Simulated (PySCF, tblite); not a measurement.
**C₃H₇ClSeSi₂: geometry, infrared bands and NMR shifts**

Aim: predict the infrared bands and NMR shifts of C₃H₇ClSeSi₂ (`C=C1[SiH2][Se][Si@@]1(C)Cl`).

Computed with tblite 0.8.0 and PySCF 2.14.0, with density-fitted response routines of our own, on a single molecule in the gas phase. Atoms are numbered from 0 throughout.

## 1. The starting structure

14 atoms, charge 0, multiplicity 1; geometry from: force field or distance geometry start.

Bonds of the start (Å): C0–C1 1.31, C1–Si2 1.84, Si2–Se3 2.25, Se3–Si4 2.26, Si4–C5 1.86, Si4–Cl6 2.08, Si4–C1 1.84, C0–H7 1.08, C0–H8 1.10, Si2–H9 1.47, Si2–H10 1.47, C5–H11 1.12, C5–H12 1.09, C5–H13 1.13.

## 2. Relaxing the molecule with GFN2-xTB

Job settings and geometry (Å):

```
{"job": {"kind": "relax", "xc": "GFN2-xTB", "basis": "xTB"}, "charge": 0, "multiplicity": 1}
C     -2.041000    -0.941700    -0.450800
C     -1.022100    -0.270700     0.032400
Si    -0.737500     1.518400     0.374500
Se     0.343000     0.991500     2.271200
Si     0.670300    -0.581300     0.683400
C      1.977100    -0.080100    -0.545300
Cl     0.864900    -2.538700     1.374200
H     -2.971500    -0.483200    -0.759000
H     -1.944100    -2.031000    -0.543000
H     -1.964800     2.294400     0.609900
H      0.072600     2.121100    -0.689400
H      1.673200    -0.414200    -1.565000
H      2.139500     1.002100    -0.574000
H      2.939700    -0.587100    -0.241100
```

Launch:

```sh
$ OMP_NUM_THREADS=1 python probes_run.py task.json out
```

The driver reads the jobs from task.json and runs them one after another.

Standard output:

```text
step      E/eV     max force
  0    -576.48884    2.935
  1    -576.74181    1.477
  2    -576.83585    0.960
  3    -576.87938    0.833
  4    -576.95038    0.755
  5    -576.98377    0.558
  6    -577.00612    0.422
  7    -577.02563    0.360
  8    -577.04093    0.423
  9    -577.05583    0.340
 10    -577.06677    0.254
 11    -577.07316    0.244
 12    -577.07840    0.255
 13    -577.08411    0.234
 14    -577.09010    0.220
 15    -577.09744    0.259
 16    -577.10590    0.291
 17    -577.11400    0.264
 18    -577.12106    0.220
 19    -577.12764    0.207
 20    -577.13467    0.226
 21    -577.14183    0.236
 22    -577.14810    0.219
 23    -577.15449    0.225
 24    -577.16241    0.261
 25    -577.17281    0.323
 26    -577.18387    0.279
 27    -577.19273    0.197
 28    -577.19995    0.198
 29    -577.20714    0.258
 30    -577.21487    0.266
 31    -577.22194    0.264
 32    -577.22643    0.210
 33    -577.22906    0.142
 34    -577.23100    0.151
 35    -577.23170    0.223
 36    -577.23459    0.147
 37    -577.23703    0.095
 38    -577.23976    0.100
 39    -577.24157    0.115
 40    -577.24303    0.097
 41    -577.24420    0.069
 42    -577.24545    0.066
 43    -577.24631    0.063
 44    -577.24719    0.072
 45    -577.24814    0.074
 46    -577.24932    0.103
 47    -577.25087    0.117
 48    -577.25282    0.111
 49    -577.25501    0.114
 50    -577.25704    0.118
 51    -577.25859    0.090
 52    -577.25981    0.088
 53    -577.26087    0.086
 54    -577.26193    0.087
 55    -577.26311    0.100
 56    -577.26446    0.112
 57    -577.26592    0.111
 58    -577.26735    0.093
 59    -577.26860    0.123
 60    -577.26967    0.082
 61    -577.27089    0.059
 62    -577.27203    0.086
 63    -577.27281    0.079
 64    -577.27369    0.060
 65    -577.27443    0.060
 66    -577.27515    0.056
 67    -577.27581    0.072
 68    -577.27652    0.077
 69    -577.27739    0.088
 70    -577.27853    0.100
 71    -577.27990    0.116
 72    -577.28123    0.166
 73    -577.28163    0.130
 74    -577.28295    0.057
 75    -577.28348    0.062
 76    -577.28380    0.037
 77    -577.28393    0.033
 78    -577.28414    0.034
 79    -577.28430    0.036
 80    -577.28448    0.031
 81    -577.28458    0.028
 82    -577.28468    0.028
 83    -577.28478    0.035
 84    -577.28491    0.028
 85    -577.28504    0.025
 86    -577.28512    0.024
 87    -577.28518    0.024
 88    -577.28524    0.023
 89    -577.28534    0.024
 90    -577.28544    0.027
 91    -577.28552    0.020
 92    -577.28556    0.016
 93    -577.28560    0.016
 94    -577.28566    0.023
 95    -577.28577    0.027
 96    -577.28591    0.028
 97    -577.28605    0.032
 98    -577.28616    0.027
 99    -577.28625    0.027
100    -577.28632    0.023
101    -577.28639    0.019
102    -577.28643    0.017
103    -577.28648    0.019
104    -577.28656    0.025
105    -577.28672    0.031
106    -577.28698    0.027
107    -577.28734    0.043
108    -577.28759    0.039
109    -577.28763    0.097
110    -577.28796    0.040
111    -577.28809    0.019
112    -577.28820    0.016
113    -577.28831    0.023
114    -577.28839    0.023
115    -577.28850    0.018
116    -577.28861    0.020
117    -577.28871    0.025
118    -577.28879    0.027
119    -577.28888    0.029
120    -577.28902    0.028
121    -577.28922    0.033
122    -577.28948    0.044
123    -577.28970    0.036
124    -577.28978    0.040
125    -577.28981    0.028
126    -577.28987    0.020
127    -577.28992    0.019
128    -577.29001    0.026
129    -577.29011    0.026
130    -577.29022    0.024
131    -577.29031    0.018
132    -577.29036    0.012
133    -577.29038    0.011
134    -577.29040    0.014
135    -577.29042    0.016
136    -577.29045    0.017
137    -577.29049    0.018
138    -577.29053    0.012
139    -577.29056    0.009
```

Along the way: (not every step is listed)

| step | energy from step 0 (eV) | largest force (eV/Å) |
| --- | --- | --- |
| 0 | 0.0000 | 2.9352 |
| 1 | -0.2530 | 1.4773 |
| 2 | -0.3470 | 0.9603 |
| 3 | -0.3905 | 0.8329 |
| 4 | -0.4615 | 0.7550 |
| 5 | -0.4949 | 0.5582 |
| 6 | -0.5173 | 0.4216 |
| 7 | -0.5368 | 0.3596 |
| 8 | -0.5521 | 0.4225 |
| 20 | -0.6458 | 0.2261 |
| 32 | -0.7376 | 0.2096 |
| 44 | -0.7584 | 0.0722 |
| 56 | -0.7756 | 0.1123 |
| 68 | -0.7877 | 0.0765 |
| 80 | -0.7956 | 0.0311 |
| 92 | -0.7967 | 0.0157 |
| 104 | -0.7977 | 0.0254 |
| 116 | -0.7998 | 0.0196 |
| 128 | -0.8012 | 0.0260 |
| 134 | -0.8016 | 0.0136 |
| 135 | -0.8016 | 0.0162 |
| 136 | -0.8016 | 0.0172 |
| 137 | -0.8016 | 0.0179 |
| 138 | -0.8017 | 0.0122 |
| 139 | -0.8017 | 0.0086 |

Distances of close pairs at the start and the end, largest changes first:

| bond | before (Å) | after (Å) | change (Å) |
| --- | --- | --- | --- |
| Se3–Si4 | 2.259 | 2.345 | +0.086 |
| C1–Si4 | 1.840 | 1.906 | +0.067 |
| Si4–Cl6 | 2.085 | 2.022 | -0.063 |
| Si2–Se3 | 2.246 | 2.308 | +0.062 |
| C1–Si2 | 1.844 | 1.904 | +0.060 |
| C5–H13 | 1.130 | 1.086 | -0.044 |
| Si4–C5 | 1.862 | 1.899 | +0.037 |
| C5–H11 | 1.115 | 1.085 | -0.030 |

The end geometry stands in the next job.

## 3. Infrared spectrum with GFN2-xTB

Job settings and geometry (Å):

```
{"job": {"kind": "ir", "xc": "GFN2-xTB", "basis": "xTB"}, "charge": 0, "multiplicity": 1}
C     -1.766814    -0.713916    -0.826425
C     -0.962104    -0.001630    -0.054050
Si    -1.241123     1.726972     0.693704
Se     0.780471     1.563844     1.795197
Si     0.746946    -0.478269     0.643183
C      2.173759    -0.624563    -0.601618
Cl     0.695354    -2.096355     1.855009
H     -2.728958    -0.342469    -1.145457
H     -1.507032    -1.702356    -1.174566
H     -2.360540     1.817281     1.624797
H     -1.226890     2.812493    -0.281851
H      2.068158    -1.518898    -1.207086
H      2.202803     0.236555    -1.261411
H      3.125294    -0.679162    -0.081593
```

Standard output:

```text
mode    cm-1     km/mol
  1      37.3      0.73
  2      77.2      0.70
  3      87.4      0.01
  4     114.4      3.62
  5     131.8      2.40
  6     136.0      2.85
  7     238.0     22.38
  8     257.0      1.04
  9     297.7      7.90
 10     311.8     18.78
 11     360.5     28.99
 12     458.6     28.21
 13     469.2     32.60
 14     488.3     85.49
 15     549.2     77.61
 16     627.1    336.05
 17     647.1      5.52
 18     727.1     36.12
 19     752.8    298.17
 20     779.3    113.70
 21     817.4    113.55
 22     828.4    152.84
 23     930.4     22.03
 24    1087.7     12.22
 25    1356.1     23.40
 26    1413.3      5.67
 27    1458.6      1.19
 28    1461.6      0.91
 29    1666.4     23.84
 30    2278.6    321.97
 31    2285.9    211.49
 32    3043.6      7.92
 33    3046.7      7.67
 34    3051.4     18.64
 35    3065.0     28.14
 36    3081.5     23.02
```

The strongest bands and the atoms that carry them (share of the mass-weighted mode):

| cm⁻¹ | km/mol | atoms |
| --- | --- | --- |
| 488 | 85.5 | H10 35 %, C1 24 %, H9 15 % |
| 627 | 336.1 | H10 29 %, H9 27 %, Si2 20 % |
| 753 | 298.2 | H10 44 %, H9 44 % |
| 779 | 113.7 | Si4 27 %, C1 22 %, C5 19 % |
| 817 | 113.5 | H13 37 %, H11 34 %, C5 16 % |
| 828 | 152.8 | H12 41 %, H11 18 %, C5 16 %, H13 14 % |
| 2279 | 322.0 | H10 88 % |
| 2286 | 211.5 | H9 89 % |

## 4. Shielding tensors: PBE0/pcSseg-1

Same as in step 3 but for these lines:

```diff
@@ -1,2 +1,2 @@
-{"job": {"kind": "ir", "xc": "GFN2-xTB", "basis": "xTB"}, "charge": 0, "multiplicity": 1}
+{"job": {"kind": "nmr", "xc": "PBE0", "basis": "pcSseg-1"}, "charge": 0, "multiplicity": 1}
 C     -1.766814    -0.713916    -0.826425
```

Method: GIAO PBE0/pcSseg-1 NMR shielding, non-relativistic, gas phase.

Standard output:

```text
coarse grid: 59320 points
cycle   1  E = -3558.1726332938  dE = -3.254e-01  |g| = 7.764e-01  |ddm| = 3.788e+00
cycle   2  E = -3558.1743245371  dE = -1.691e-03  |g| = 5.582e-01  |ddm| = 9.468e-01
cycle   3  E = -3558.2339207959  dE = -5.960e-02  |g| = 1.313e-01  |ddm| = 6.068e-01
cycle   4  E = -3558.2380883597  dE = -4.168e-03  |g| = 2.884e-02  |ddm| = 1.499e-01
cycle   5  E = -3558.2382162556  dE = -1.279e-04  |g| = 1.380e-02  |ddm| = 4.212e-02
cycle   6  E = -3558.2382662583  dE = -5.000e-05  |g| = 2.056e-03  |ddm| = 1.549e-02
cycle   7  E = -3558.2382671387  dE = -8.804e-07  |g| = 9.412e-04  |ddm| = 3.140e-03
final grid: 119904 points
cycle   8  E = -3558.2383077250  dE =  1.721e-07  |g| = 1.291e-03  |ddm| = 3.070e-03
cycle   9  E = -3558.2383071782  dE =  5.468e-07  |g| = 1.931e-03  |ddm| = 3.553e-03
cycle  10  E = -3558.2383081707  dE = -9.924e-07  |g| = 2.316e-04  |ddm| = 2.026e-03
cycle  11  E = -3558.2383081857  dE = -1.508e-08  |g| = 2.013e-05  |ddm| = 2.739e-04
cycle  12  E = -3558.2383081859  dE = -1.064e-10  |g| = 2.787e-06  |ddm| = 2.955e-05
converged SCF energy = -3558.2383081859

GIAO shielding tensors (ppm)
atom      isotropic    diamagn.    paramagn.     s11        s22        s33       span
  0 C       35.923     252.195    -216.271    -76.177     25.571    158.376    234.552
  1 C       20.697     267.858    -247.161    -63.570     10.402    115.258    178.827
  2 Si     385.990     880.351    -494.361    341.491    384.026    432.454     90.963
  3 Se    2025.827    3005.651    -979.825   1757.792   1875.834   2443.854    686.062
  4 Si     308.214     878.665    -570.451    251.801    320.050    352.791    100.991
  5 C      174.934     254.305     -79.371    158.316    174.285    192.201     33.885
  6 Cl     854.830    1148.384    -293.553    784.030    830.511    949.950    165.919
  7 H       25.387      29.857      -4.470     22.119     24.329     29.714      7.595
  8 H       25.228      31.300      -6.072     21.216     24.107     30.362      9.147
  9 H       26.264      28.358      -2.093     22.498     23.675     32.620     10.122
 10 H       26.339      28.831      -2.492     22.660     23.879     32.479      9.819
 11 H       30.935      30.385       0.550     26.420     28.317     38.068     11.648
 12 H       30.998      31.564      -0.566     26.368     29.378     37.247     10.878
 13 H       30.701      28.434       2.266     27.080     28.427     36.595      9.515
```

Wall time 82 s (1 thread of Arm Neoverse N1, shared host); peak memory 1 GiB.

Shifts follow as δ = σ(reference) − σ, with reference shieldings (ppm) from runs at the same level and on the same kind of geometry: 1H TMS 31.72, 13C TMS 186.9, 29Si TMS 349.2, 77Se Me2Se 1758, 35Cl HCl 950. The references are single molecules in the gas phase. Atoms listed in one row are averaged.

| atoms | environment | σ (ppm) | δ (ppm) |
| --- | --- | --- | --- |
| C1 | fully substituted alkene carbon | 20.7 | 166.2 |
| C0 | terminal =CH2 carbon | 35.9 | 151.0 |
| C5 | methyl carbon bonded to Si | 174.9 | 12.0 |
| H8 | hydrogen on a terminal =CH2 carbon | 25.23 | 6.49 |
| H7 | hydrogen on a terminal =CH2 carbon | 25.39 | 6.33 |
| H9 | hydrogen on a silicon bonded to C, Se, in a 4-membered ring | 26.26 | 5.45 |
| H10 | hydrogen on a silicon bonded to C, Se, in a 4-membered ring | 26.34 | 5.38 |
| H11, H12, H13 | hydrogen on a methyl carbon bonded to Si | 30.88 | 0.84 |
| Si4 | silicon bonded to 2 C, Cl, Se, in a 4-membered ring | 308.2 | 40.9 |
| Si2 | silicon bonded to C, Se, 2 H, in a 4-membered ring | 386.0 | -36.8 |
| Se3 | selenium bonded to 2 Si, in a 4-membered ring | 2026 | -268 |
| Cl6 | chlorine bonded to Si | 855 | 95 |

The run also stored atomic charges by several schemes (e):

| atoms | Mulliken | IAO | Hirshfeld | ESP fit |
| --- | --- | --- | --- | --- |
| C0 | -0.04 | -0.25 | -0.07 | -0.22 |
| C1 | -0.82 | -0.53 | -0.19 | -0.39 |
| Si2 | 0.73 | 0.65 | 0.30 | 0.47 |
| Se3 | -0.61 | -0.38 | -0.17 | -0.33 |
| Si4 | 1.05 | 0.94 | 0.34 | 0.54 |
| C5 | -0.59 | -0.72 | -0.21 | -0.46 |
| Cl6 | -0.29 | -0.29 | -0.12 | -0.18 |

Mayer bond orders: C0–C1 1.97, C1–Si2 0.88, Si2–Se3 0.94, Se3–Si4 0.92, Si4–C5 0.99, Si4–Cl6 1.03, Si4–C1 0.84.

Ring of atoms C1, Si2, Se3, Si4: NICS(0) -2.0, NICS(1) -2.5, NICS(1)zz 4.2 ppm (means of both faces).

The fields below are evaluated on a grid from the run's orbitals.

Frontier orbitals at PBE0/pcSseg-1, with the share of their density that lies nearest to each atom:

| orbital | energy (eV) | lies on |
| --- | --- | --- |
| HOMO | -6.87 | Se3 81 % |
| LUMO | -1.29 | C0, C1 about 28 % each; Si4 8 %; H7, H8 about 8 % each |

ELF in a plane through or near 6 of the atoms.

Ten even steps from '0' (0.00) to '9' (1.00):
```
0000000000000000000000000000
0000000000001221000000000000
0000000000024554210000000000
0000000000257887520000000000
0000000000478877631000000000
0000000000378645763110000000
0000267400147767861134310000
0002999952235544517347641000
0003999976742211328347641000
0001689816941566884234320000
0000015767854882176310000000
0000159995223556762000000000
0000169994000137446640000000
0000005750000578329997000000
0000000000006999869996000000
0000000000007999824871000000
0000000000001798300000000000
0000000000000000000000000000
0000000000000000000000000000
0000000000000000000000000000
```
The map spans 11.4 Å across and 10.2 Å up, centred on the molecule. Atoms in the plane (x, y in Å): C0 (1.2, -1.7), C1 (0.8, -0.4), Si2 (2.0, 1.1), H7 (2.1, -2.0), H8 (0.4, -2.5), H13 (-3.1, 0.8).

On the surface of density 0.002 e/bohr³ the electrostatic potential runs from -0.90 V near Se3 to 1.48 V near H9.

## 5. Summary of results

| quantity | value |
| --- | --- |
| strongest single infrared mode (GFN2-xTB) | 627 cm⁻¹, 336 km/mol |
| zero-point energy (GFN2-xTB) | 54.9 kcal/mol |
| 13C shifts against TMS (PBE0/pcSseg-1) | 166.2, 151.0, 12.0 ppm |
| 1H shifts against TMS (PBE0/pcSseg-1, means over atoms taken as alike) | 6.49, 6.33, 5.45, 5.38, 0.84 ppm |
| 29Si shifts against TMS (PBE0/pcSseg-1) | 40.9, -36.8 ppm |
| 77Se shifts against Me2Se (PBE0/pcSseg-1) | -268 ppm |
| 35Cl shifts against HCl (PBE0/pcSseg-1) | 95 ppm |
| surface potential, least and greatest | -0.90 V and 1.48 V |

What this shows: The optimisation took 139 steps and gained 0.802 eV; among the close pairs (by a distance rule), Se3–Si4 changed most, from 2.259 to 2.345 Å. No mode is imaginary among the 36: a minimum at this level. The strongest single mode, at 627 cm⁻¹, is spread over several atoms, H10, H9, Si2 among them. Unscaled tight-binding wavenumbers are off by several per cent, some by more. Its intensities can rank the bands wrongly. At PBE0/pcSseg-1: Shielding is most anisotropic at Se3 (span 686 ppm, paramagnetic term -980 ppm). At PBE0/pcSseg-1, counted by nearest atom on the grid, the HOMO lies on Se3 81 %, the LUMO on C0, C1 about 28 % each; Si4 8 %. Spin-orbit coupling is left out, which matters for shieldings and couplings at and beside the heavy atoms.
